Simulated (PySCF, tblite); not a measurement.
**C₄H₁₁B₂P: geometry, infrared bands and NMR shifts**

Aim: predict the infrared bands and NMR shifts of C₄H₁₁B₂P (`BPBC1CCC1`).

Computed with tblite 0.8.0 and PySCF 2.14.0, with density-fitted response routines of our own, on a single molecule in the gas phase. Atoms count from 0, in the outputs and in this text.

## (1) Starting geometry

18 atoms, charge 0, multiplicity 1; geometry from: force field or distance geometry start.

Bonds of the start (Å): B0–P1 1.90, P1–B2 1.89, B2–C3 1.58, C3–C4 1.49, C4–C5 1.53, C5–C6 1.52, C6–C3 1.53, B0–H7 1.19, B0–H8 1.18, P1–H9 1.41, B2–H10 1.18, C3–H11 1.11, C4–H12 1.11, C4–H13 1.10, C5–H14 1.11, C5–H15 1.08, C6–H16 1.12, C6–H17 1.10.

## (2) Geometry optimisation with GFN2-xTB

The job: settings as JSON, then the geometry in Å.

```
{"job": {"kind": "relax", "xc": "GFN2-xTB", "basis": "xTB"}, "charge": 0, "multiplicity": 1}
B      3.607700     0.343700     0.215700
P      2.004900     0.171700    -0.788900
B      0.512500     1.140000    -0.138400
C     -0.790000     0.330300     0.248800
C     -2.011100     0.544000    -0.583800
C     -2.224800    -0.965300    -0.521900
C     -0.707900    -1.048500    -0.406700
H      3.633900     0.175900     1.390100
H      4.660800     0.385800    -0.322200
H      2.138000     0.086600    -2.194900
H      0.671900     2.194900     0.376300
H     -0.992500     0.210600     1.333100
H     -1.817700     0.841000    -1.631400
H     -2.840000     1.099000    -0.116300
H     -2.708800    -1.260400     0.438100
H     -2.638600    -1.420900    -1.414500
H     -0.181600    -0.956800    -1.389300
H     -0.325500    -1.865200     0.229600
```

Started as:

```bash
$ OMP_NUM_THREADS=1 python probes_run.py task.json out
```

One launch serves the whole session: the jobs run in the order shown.

Log:

```text
step      E/eV     max force
  0    -518.81661    2.567
  1    -519.07734    1.095
  2    -519.26053    0.955
  3    -519.38012    0.825
  4    -519.46224    0.611
  5    -519.51079    0.535
  6    -519.54595    0.487
  7    -519.57980    0.421
  8    -519.60305    0.349
  9    -519.62089    0.394
 10    -519.63855    0.398
 11    -519.65888    0.375
 12    -519.68257    0.375
 13    -519.70493    0.303
 14    -519.71876    0.335
 15    -519.72695    0.270
 16    -519.73365    0.176
 17    -519.73972    0.176
 18    -519.74579    0.166
 19    -519.75134    0.195
 20    -519.75711    0.198
 21    -519.76470    0.213
 22    -519.77571    0.240
 23    -519.79107    0.286
 24    -519.81019    0.373
 25    -519.83227    0.487
 26    -519.86462    0.513
 27    -519.90288    0.479
 28    -519.93787    0.607
 29    -519.95482    0.653
 30    -519.99349    0.487
 31    -520.02248    0.436
 32    -520.05737    0.441
 33    -520.08024    0.380
 34    -520.09717    0.349
 35    -520.10861    0.326
 36    -520.11802    0.479
 37    -520.13242    0.335
 38    -520.14870    0.342
 39    -520.16303    0.289
 40    -520.17750    0.258
 41    -520.19796    0.325
 42    -520.21715    0.317
 43    -520.23185    0.268
 44    -520.24319    0.288
 45    -520.25532    0.270
 46    -520.26738    0.303
 47    -520.27886    0.258
 48    -520.28920    0.234
 49    -520.29727    0.166
 50    -520.30169    0.178
 51    -520.30633    0.141
 52    -520.31087    0.134
 53    -520.31557    0.133
 54    -520.31838    0.106
 55    -520.32024    0.103
 56    -520.32139    0.096
 57    -520.32253    0.078
 58    -520.32365    0.067
 59    -520.32463    0.049
 60    -520.32524    0.051
 61    -520.32577    0.054
 62    -520.32640    0.064
 63    -520.32723    0.085
 64    -520.32807    0.066
 65    -520.32875    0.060
 66    -520.32927    0.059
 67    -520.32989    0.056
 68    -520.33092    0.084
 69    -520.33262    0.103
 70    -520.33500    0.109
 71    -520.33749    0.111
 72    -520.33953    0.094
 73    -520.34137    0.090
 74    -520.34345    0.103
 75    -520.34524    0.112
 76    -520.34720    0.101
 77    -520.34861    0.082
 78    -520.34983    0.068
 79    -520.35040    0.066
 80    -520.35124    0.050
 81    -520.35162    0.052
 82    -520.35198    0.046
 83    -520.35223    0.036
 84    -520.35244    0.030
 85    -520.35263    0.033
 86    -520.35279    0.027
 87    -520.35291    0.031
 88    -520.35300    0.021
 89    -520.35309    0.024
 90    -520.35318    0.022
 91    -520.35328    0.020
 92    -520.35335    0.022
 93    -520.35343    0.022
 94    -520.35352    0.025
 95    -520.35361    0.025
 96    -520.35367    0.015
 97    -520.35372    0.019
 98    -520.35378    0.017
 99    -520.35385    0.025
100    -520.35395    0.028
101    -520.35405    0.027
102    -520.35415    0.022
103    -520.35428    0.024
104    -520.35441    0.034
105    -520.35456    0.036
106    -520.35472    0.028
107    -520.35488    0.036
108    -520.35504    0.039
109    -520.35520    0.035
110    -520.35533    0.035
111    -520.35550    0.034
112    -520.35573    0.036
113    -520.35601    0.048
114    -520.35628    0.041
115    -520.35646    0.063
116    -520.35672    0.038
117    -520.35695    0.032
118    -520.35719    0.043
119    -520.35735    0.031
120    -520.35755    0.028
121    -520.35772    0.024
122    -520.35792    0.032
123    -520.35818    0.042
124    -520.35825    0.082
125    -520.35877    0.064
126    -520.35903    0.047
127    -520.35931    0.045
128    -520.35942    0.030
129    -520.35950    0.025
130    -520.35969    0.030
131    -520.35975    0.027
132    -520.35983    0.016
133    -520.35987    0.013
134    -520.35989    0.012
135    -520.35991    0.010
136    -520.35992    0.012
137    -520.35994    0.013
138    -520.35995    0.011
139    -520.35996    0.008
```

Along the way: (not every step is listed)

| step | energy from step 0 (eV) | largest force (eV/Å) |
| --- | --- | --- |
| 0 | 0.0000 | 2.5668 |
| 1 | -0.2607 | 1.0950 |
| 2 | -0.4439 | 0.9555 |
| 3 | -0.5635 | 0.8251 |
| 4 | -0.6456 | 0.6106 |
| 5 | -0.6942 | 0.5348 |
| 6 | -0.7293 | 0.4869 |
| 7 | -0.7632 | 0.4208 |
| 8 | -0.7864 | 0.3487 |
| 20 | -0.9405 | 0.1978 |
| 32 | -1.2408 | 0.4414 |
| 44 | -1.4266 | 0.2881 |
| 56 | -1.5048 | 0.0958 |
| 68 | -1.5143 | 0.0838 |
| 80 | -1.5346 | 0.0497 |
| 92 | -1.5367 | 0.0220 |
| 104 | -1.5378 | 0.0345 |
| 116 | -1.5401 | 0.0377 |
| 128 | -1.5428 | 0.0305 |
| 134 | -1.5433 | 0.0116 |
| 135 | -1.5433 | 0.0103 |
| 136 | -1.5433 | 0.0117 |
| 137 | -1.5433 | 0.0135 |
| 138 | -1.5433 | 0.0112 |
| 139 | -1.5434 | 0.0079 |

Close pairs (by a distance rule), those that changed most:

| bond | before (Å) | after (Å) | change (Å) |
| --- | --- | --- | --- |
| B0–P1 | 1.899 | 1.791 | -0.108 |
| P1–B2 | 1.894 | 1.806 | -0.089 |
| C3–C4 | 1.493 | 1.552 | +0.058 |
| P1–H9 | 1.415 | 1.374 | -0.041 |
| C6–H16 | 1.118 | 1.090 | -0.028 |
| C5–H14 | 1.115 | 1.089 | -0.026 |
| C4–H12 | 1.106 | 1.089 | -0.017 |
| C3–C6 | 1.529 | 1.545 | +0.016 |

The next job starts from the end point, and lists it.

## (3) Infrared spectrum with GFN2-xTB

The job: settings as JSON, then the geometry in Å.

```
{"job": {"kind": "ir", "xc": "GFN2-xTB", "basis": "xTB"}, "charge": 0, "multiplicity": 1}
B      3.806894     0.884867    -0.281261
P      2.210041     0.077268    -0.204720
B      0.636237     0.793878     0.314447
C     -0.726822    -0.000657     0.348254
C     -1.948892     0.631907    -0.368445
C     -2.313769    -0.749613    -0.926314
C     -0.939019    -1.277192    -0.495839
H      3.864929     2.017797     0.007725
H      4.760060     0.299049    -0.619317
H      2.179131    -1.253528    -0.545026
H      0.649212     1.923620     0.636599
H     -1.000331    -0.203748     1.389115
H     -1.656753     1.334627    -1.146988
H     -2.689347     1.107253     0.271847
H     -3.131433    -1.217190    -0.380156
H     -2.533593    -0.794337    -1.991788
H     -0.240986    -1.345951    -1.330218
H     -0.934320    -2.221731     0.045668
```

Log:

```text
mode    cm-1     km/mol
  1     -24.6      0.52
  2      44.2      0.61
  3      95.0      0.93
  4     109.7      0.59
  5     178.7      1.13
  6     200.3      3.95
  7     320.0      2.78
  8     417.3      0.57
  9     506.7     26.92
 10     620.2     10.17
 11     691.0      1.84
 12     710.2     21.68
 13     768.1      7.52
 14     773.0    109.09
 15     815.0      2.46
 16     821.6      1.89
 17     848.1     12.05
 18     869.1     21.01
 19     892.0      9.50
 20     977.9     19.50
 21     990.9      0.41
 22    1035.8      5.09
 23    1040.0      4.31
 24    1056.0     16.47
 25    1102.7     65.93
 26    1143.6     35.21
 27    1164.5    148.56
 28    1185.1      6.30
 29    1194.6      7.46
 30    1219.5      7.73
 31    1235.8      4.02
 32    1247.8      0.64
 33    1263.3      0.34
 34    1284.9      9.35
 35    1477.4      0.66
 36    1482.1      0.51
 37    1499.0      0.75
 38    2393.1     91.87
 39    2600.0     92.82
 40    2624.4    130.13
 41    2667.6    112.15
 42    2918.7     28.47
 43    2978.4     21.88
 44    2990.6      2.72
 45    2999.1     42.96
 46    3004.6     81.07
 47    3010.7     81.86
 48    3012.4     88.29
```

Which atoms move in the most intense modes:

| cm⁻¹ | km/mol | atoms |
| --- | --- | --- |
| 773 | 109.1 | H7 41 %, H8 29 %, B0 22 % |
| 1164 | 148.6 | H7 36 %, H8 34 %, B0 18 % |
| 2393 | 91.9 | H9 97 % |
| 2600 | 92.8 | H10 92 % |
| 2624 | 130.1 | H7 63 %, H8 32 % |
| 2668 | 112.2 | H8 60 %, H7 29 %, B0 11 % |
| 3011 | 81.9 | H12 62 %, H13 15 % |
| 3012 | 88.3 | H14 56 %, H13 25 % |

## (4) Nuclear shieldings: PBE0/pcSseg-1

Same as in step 3 but for these lines:

```diff
@@ -1,2 +1,2 @@
-{"job": {"kind": "ir", "xc": "GFN2-xTB", "basis": "xTB"}, "charge": 0, "multiplicity": 1}
+{"job": {"kind": "nmr", "xc": "PBE0", "basis": "pcSseg-1"}, "charge": 0, "multiplicity": 1}
 B      3.806894     0.884867    -0.281261
```

With the program's defaults for keys left out, this is: GIAO PBE0/pcSseg-1 NMR shielding, non-relativistic, gas phase.

Log:

```text
coarse grid: 14960 points
cycle   1  E = -549.5271901458  dE =  7.099e-01  |g| = 3.602e-01  |ddm| = 3.726e+00
cycle   2  E = -549.5207639818  dE =  6.426e-03  |g| = 4.144e-01  |ddm| = 7.809e-01
cycle   3  E = -549.5669593756  dE = -4.620e-02  |g| = 5.093e-02  |ddm| = 4.385e-01
cycle   4  E = -549.5675469050  dE = -5.875e-04  |g| = 1.668e-02  |ddm| = 6.875e-02
cycle   5  E = -549.5676294155  dE = -8.251e-05  |g| = 6.202e-03  |ddm| = 2.466e-02
cycle   6  E = -549.5676411449  dE = -1.173e-05  |g| = 1.899e-03  |ddm| = 8.577e-03
cycle   7  E = -549.5676423096  dE = -1.165e-06  |g| = 3.205e-04  |ddm| = 2.567e-03
final grid: 138272 points
cycle   8  E = -549.6084155116  dE = -4.506e-05  |g| = 8.489e-03  |ddm| = 3.172e-02
cycle   9  E = -549.6084054155  dE =  1.010e-05  |g| = 1.068e-02  |ddm| = 1.794e-02
cycle  10  E = -549.6084352906  dE = -2.988e-05  |g| = 7.690e-04  |ddm| = 1.016e-02
cycle  11  E = -549.6084354510  dE = -1.604e-07  |g| = 1.874e-04  |ddm| = 9.310e-04
cycle  12  E = -549.6084354611  dE = -1.013e-08  |g| = 8.058e-05  |ddm| = 2.881e-04
cycle  13  E = -549.6084354632  dE = -2.077e-09  |g| = 2.106e-05  |ddm| = 1.171e-04
cycle  14  E = -549.6084354633  dE = -1.456e-10  |g| = 4.024e-06  |ddm| = 3.034e-05
converged SCF energy = -549.6084354633

GIAO shielding tensors (ppm)
atom      isotropic    diamagn.    paramagn.     s11        s22        s33       span
  0 B       36.416     195.139    -158.723    -42.361      5.935    145.675    188.036
  1 P      331.535     973.224    -641.689    117.314    431.591    445.700    328.386
  2 B       27.915     192.762    -164.847    -39.319     -0.898    123.962    163.281
  3 C      152.391     249.041     -96.650    138.385    152.776    166.010     27.625
  4 C      159.445     249.884     -90.439    133.702    162.956    181.677     47.975
  5 C      166.443     252.761     -86.319    154.052    165.603    179.673     25.621
  6 C      158.681     248.667     -89.987    144.341    153.934    177.767     33.426
  7 H       24.292      29.168      -4.876     17.387     27.127     28.362     10.975
  8 H       24.182      28.482      -4.300     17.701     27.071     27.774     10.073
  9 H       26.301      33.232      -6.930     22.215     26.745     29.944      7.730
 10 H       24.161      30.712      -6.551     19.090     26.100     27.292      8.201
 11 H       28.965      32.100      -3.135     26.631     27.401     32.862      6.231
 12 H       29.536      31.336      -1.800     26.668     28.231     33.708      7.041
 13 H       29.328      30.326      -0.998     25.799     26.527     35.658      9.859
 14 H       29.482      30.280      -0.798     26.403     27.347     34.697      8.294
 15 H       29.827      29.802       0.025     26.272     26.749     36.461     10.189
 16 H       29.520      32.918      -3.398     25.666     29.453     33.441      7.774
 17 H       29.376      31.462      -2.086     25.479     27.650     34.999      9.520
```

Run time: 26 s. Hardware: 1 thread of Arm Neoverse V2, shared host; peak memory 0.82 GiB.

Shifts follow as δ = σ(reference) − σ, with reference shieldings (ppm) from runs at the same level and on the same kind of geometry: ¹H TMS 31.72, ¹³C TMS 186.9, ³¹P H3PO4 318.4, ¹¹B BF3·OEt2 100.1. The references are single molecules in the gas phase, so shifts against H2O, NH3, PH3, H3PO4 or CFCl3 are not on the usual liquid scales and can be off by tens of ppm. Atoms listed in one row are averaged.

```csv
atoms,environment,σ (ppm),δ (ppm),δ scaled to CDCl3
C3,sp3 CH bonded to B,152.4,34.5,31.8
"C4, C6",sp3 CH2 in a ring,159.1,27.9,25.3
C5,sp3 CH2 in a ring,166.4,20.5,18.1
H10,"hydrogen on a boron bonded to C, P",24.16,7.56,–
"H7, H8",hydrogen on a boron bonded to P,24.24,7.48,–
H9,hydrogen on a phosphorus bonded to 2 B,26.30,5.42,–
H11,hydrogen on an sp3 CH bonded to B,28.96,2.75,2.70
"H13, H17",hydrogen on an sp3 CH2 in a ring,29.35,2.37,2.34
H14,hydrogen on an sp3 CH2 in a ring,29.48,2.23,2.21
"H12, H16",hydrogen on an sp3 CH2 in a ring,29.53,2.19,2.17
H15,hydrogen on an sp3 CH2 in a ring,29.83,1.89,1.89
B2,"boron bonded to C, P, H",27.9,72.2,–
B0,"boron bonded to P, 2 H",36.4,63.7,–
P1,"phosphorus bonded to 2 B, H",331.5,-13.2,–
```

The scaled column applies a straight-line fit of computed shieldings to shifts measured in CDCl3 (root-mean-square error 0.16 ppm for H, 1.9 ppm for C).

The run also stored atomic charges by several schemes (e):

| atoms | Mulliken | IAO | Hirshfeld | ESP fit |
| --- | --- | --- | --- | --- |
| B0 | 0.00 | -0.28 | 0.04 | 0.07 |
| P1 | -0.27 | 0.35 | 0.07 | -0.13 |
| B2 | 0.31 | -0.12 | 0.08 | -0.09 |
| C3 | -0.49 | -0.24 | -0.09 | 0.19 |
| C4, C6 | -0.19 | -0.26 | -0.07 | -0.15 |
| C5 | -0.21 | -0.26 | -0.07 | -0.01 |

Mayer bond orders: B0–P1 1.30, P1–B2 1.20, B2–C3 0.94, C3–C4 1.01, C4–C5 1.04, C5–C6 1.05, C6–C3 1.03.

Ring of atoms C3, C4, C5, C6: NICS(0) -0.1, NICS(1) 0.0, NICS(1)zz 5.1 ppm (means of both faces).

## (5) Results

| quantity | value |
| --- | --- |
| strongest single infrared mode (GFN2-xTB) | 1164 cm⁻¹, 149 km/mol |
| zero-point energy (GFN2-xTB) | 89.3 kcal/mol |
| ¹³C shifts against TMS (PBE0/pcSseg-1, means over atoms taken as alike) | 34.5, 27.9, 20.5 ppm |
| ¹H shifts against TMS (PBE0/pcSseg-1, means over atoms taken as alike) | 7.56, 7.48, 5.42, 2.75, 2.37, 2.23, 2.19, 1.89 ppm |
| ¹¹B shifts against BF3·OEt2 (PBE0/pcSseg-1) | 72.2, 63.7 ppm |
| ³¹P shifts against H3PO4 (PBE0/pcSseg-1) | -13.2 ppm |

**Reading.** Relaxing lowered the energy by 1.543 eV in 139 steps; the close pair that moved most is B0–P1, from 1.899 to 1.791 Å. The lowest mode is imaginary (25i cm⁻¹), so the xTB geometry is not a minimum. The strongest single mode, at 1164 cm⁻¹, is carried by H7, H8, B0. Unscaled tight-binding wavenumbers are off by several per cent, some by more. Its intensities can rank the bands wrongly. At PBE0/pcSseg-1: The largest span, 328 ppm, is at P1, where the paramagnetic term is -642 ppm.
